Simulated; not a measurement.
# k/cubic_perovskite: the band gap up the ladder of functionals

An exercise on one series of results from a longer session: the logs are not shown, and one member is left open.

The runs shown are made with an electronic-structure code. PAW datasets, plane waves. Values at 0 K without nuclear motion; spin polarisation is off, and the phase may be a hypothetical one.

## The system as given

The cell was relaxed beforehand with r2SCAN.

The symmetry is P4/mmm (No. 123, tetragonal); a = 4.032 Å, c = 7.994 Å in the conventional setting, 12.99 Å³ an atom. Near Sr stand 12 O at 2.77–2.91 Å; near Ti stand 6 O at 1.91–2.02 Å; near O stand 2 Ti at 2.02 Å and 4 Sr at 2.77 Å; near O stand 1 Ti at 1.91 Å and 1 Hf at 2.08 Å and 4 Sr at 2.85 Å; near Hf stand 6 O at 2.02–2.08 Å.

As a file:

Space group P4/mmm (No. 123). a = 4.032 Å, b = 4.032 Å, c = 7.994 Å, α = 90.00°, β = 90.00°, γ = 90.00°
```json
{"atom": "Sr", "site": "2g", "symmetry": "4mm", "x": "0.0000", "y": "0.0000", "z": "0.7624"}
{"atom": "Ti", "site": "1c", "symmetry": "4/mmm", "x": "0.5000", "y": "0.5000", "z": "0.0000"}
{"atom": "O", "site": "2f", "symmetry": "mmm.", "x": "0.0000", "y": "0.5000", "z": "0.0000"}
{"atom": "O", "site": "2h", "symmetry": "4mm", "x": "0.5000", "y": "0.5000", "z": "0.7605"}
{"atom": "Hf", "site": "1d", "symmetry": "4/mmm", "x": "0.5000", "y": "0.5000", "z": "0.5000"}
{"atom": "O", "site": "2e", "symmetry": "mmm.", "x": "0.0000", "y": "0.5000", "z": "0.5000"}
```

Set-up of the first run:

input.yaml

```yaml
crystal:
  lattice:
    - [4.0319091548, 0.0, 0.0]
    - [0.0, 4.0319091548, 0.0]
    - [0.0, 0.0, 7.9937297107]
  atoms:
    - { symbol: Sr, position: [0.0, 0.0, 0.7624435151] }
    - { symbol: Ti, position: [0.5, 0.5, 0.0] }
    - { symbol: O, position: [0.0, 0.5, 0.0] }
    - { symbol: O, position: [0.5, 0.0, 0.0] }
    - { symbol: O, position: [0.5, 0.5, 0.7604795566] }
    - { symbol: Sr, position: [0.0, 0.0, 0.2375564849] }
    - { symbol: Hf, position: [0.5, 0.5, 0.5] }
    - { symbol: O, position: [0.0, 0.5, 0.5] }
    - { symbol: O, position: [0.5, 0.0, 0.5] }
    - { symbol: O, position: [0.5, 0.5, 0.2395204434] }
kpoints:
  mp_grid: { grid: [6, 6, 4] }
  band_path:
    path:
      - [[0.0, 0.0, 0.0], [-5.348593303017e-52, 0.5, 2.055252332607e-34], [0.5, 0.5, 2.903213703916e-34], [0.0, 0.0, 0.0], [3.969083979549e-52, -1.878090289725e-51, 0.5], [3.969083979549e-52, 0.5, 0.5], [0.5, 0.5, 0.5], [3.969083979549e-52, -1.878090289725e-51, 0.5]]
      - [[-5.348593303017e-52, 0.5, 2.055252332607e-34], [3.969083979549e-52, 0.5, 0.5]]
      - [[0.5, 0.5, 2.903213703916e-34], [0.5, 0.5, 0.5]]
    npoints: 10
hamiltonian:
  xc: pbe
scf:
  occupations: { method: fermi_dirac, width: 0.02 }
  n_extra_bands: 6
output:
  forces: true
  stress: true
  eigenvalues: true
```

Command:

```bash
$ dft run input.yaml --threads 2 --pin off --max-ram 18432MiB --backend cpu --events-out ev --progress --plain --runs-dir out
```

Steps of the session up to this table: Band structure with PBE; r2SCAN at the same geometry; HSE06; PBE+SOC; PBE0.

One table of the session follows, with a row left open; its other results are not shown here.

```
  level  gap (eV)
    PBE      1.91
 r2SCAN         ?
  HSE06      3.36
PBE+SOC      1.90
   PBE0      4.11
```

**Question.** Estimate the row for r2SCAN.

The run gave: gap (eV): 2.27. In the column «gap (eV)» it lies between PBE (1.91) and HSE06 (3.36).

Meshes: PBE 6×6×4, r2SCAN 6×6×4, HSE06 4×4×2, PBE+SOC 6×6×4, PBE0 4×4×2

In words: The gap runs from 1.90 eV (PBE+SOC) to 4.11 eV (PBE0). Against HSE06, PBE is short by 1.45 eV, at 57 % of it, and r2SCAN 68 %. PBE0 lies 0.75 eV above HSE06, which differs from it by screening the long-range exchange.

Limits of these values: Warnings in the runs' records: stress scf threshold loose, stress exchange threshold loose.

Cost: 5 timed runs behind this (inputs of 10 atoms) took 8.9 to 33 s of wall time each (median 13 s), on 2 threads of AMD EPYC 7R13 (Zen 3), plus one NVIDIA H100 GPU for 3 of the runs. Of these: PBE band structure, 11 s on 2 threads; r2SCAN single point, 13 s on 2 threads; PBE0 single point, 27 s on one NVIDIA H100 GPU, with 2 threads; HSE06 single point, 33 s on one NVIDIA H100 GPU, with 2 threads. The times give a sense of scale, and aren't a controlled comparison. The hosts were shared with other jobs. The program was a development build.
